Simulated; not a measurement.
# Yb3Si5: the cost of one run

Method: DFT PBE, scalar-relativistic, plane waves, PAW.

2 further runs of the same task are left out: 2 that didn't finish.

### 1 The structure to begin with

Symmetry: P-62m, No. 189, hexagonal system. Conventional cell: a = 6.909 Å, b = 6.909 Å, c = 4.239 Å, α = 90.00°, β = 90.00°, γ = 120.00°. Around Si (site symmetry -6) lie 3 Si at 2.36 Å and 6 Yb at 3.12 Å. Si (site symmetry m2m) is surrounded by 2 Si at 2.36 Å and 6 Yb at 3.10 to 3.20 Å. Yb (site symmetry m2m) is surrounded by 10 Si at 3.10 to 3.20 Å.

Structure file:

```
Si Yb
1.0
     6.90923    0.00000    0.00000
    -3.45461    5.98357    0.00000
     0.00000    0.00000    4.23871
Si Yb
5 3
Direct
  0.66667 0.33333 0.50000
  0.33333 0.66667 0.50000
  0.00000 0.31773 0.50000
  0.31773 0.00000 0.50000
  0.68227 0.68227 0.50000
  0.00000 0.66407 0.00000
  0.33593 0.33593 0.00000
  0.66407 0.00000 0.00000
```

Source of the structure: the Materials Project (structure only).

(A quick probe on a coarse mesh, which set the mesh and smearing, is not shown.)

### 3 Full relaxation

The input, input.yaml:

```yaml
crystal:
  lattice:
    - [6.9092291003, 0.0, 0.0]
    - [-3.4546145501, 5.9835679214, 0.0]
    - [0.0, 0.0, 4.238708127]
  atoms:
    - { symbol: Si, position: [0.6666666667, 0.3333333333, 0.5] }
    - { symbol: Si, position: [0.3333333333, 0.6666666667, 0.5] }
    - { symbol: Si, position: [0.0, 0.317734, 0.5] }
    - { symbol: Si, position: [0.317734, 0.0, 0.5] }
    - { symbol: Si, position: [0.682266, 0.682266, 0.5] }
    - { symbol: Yb, position: [0.0, 0.664067, 0.0] }
    - { symbol: Yb, position: [0.335933, 0.335933, 0.0] }
    - { symbol: Yb, position: [0.664067, 0.0, 0.0] }
basis:
  ecutwfc: 420
kpoints:
  mp_grid: { grid: [6, 6, 8] }
hamiltonian:
  xc: pbe
scf:
  occupations: { method: gaussian, width: 0.1 }
output:
  forces: true
  stress: true
  eigenvalues: true
relax:
  adjacent_minimum: "off"
  f_tol: 0.005
  max_steps: 80
  cell: { stress_tol: 0.05 }
```

The run is started by

```bash
$ dft run input.yaml --threads 4 --pin off --max-ram 10240MiB --backend cpu --events-out ev --progress --plain --runs-dir out
```

**Question.** How long does this run take on 4 threads of AMD EPYC 9R45 (Zen 5), shared host, and how much memory does it need?

About 30 s, with a peak of 0.72 GiB.
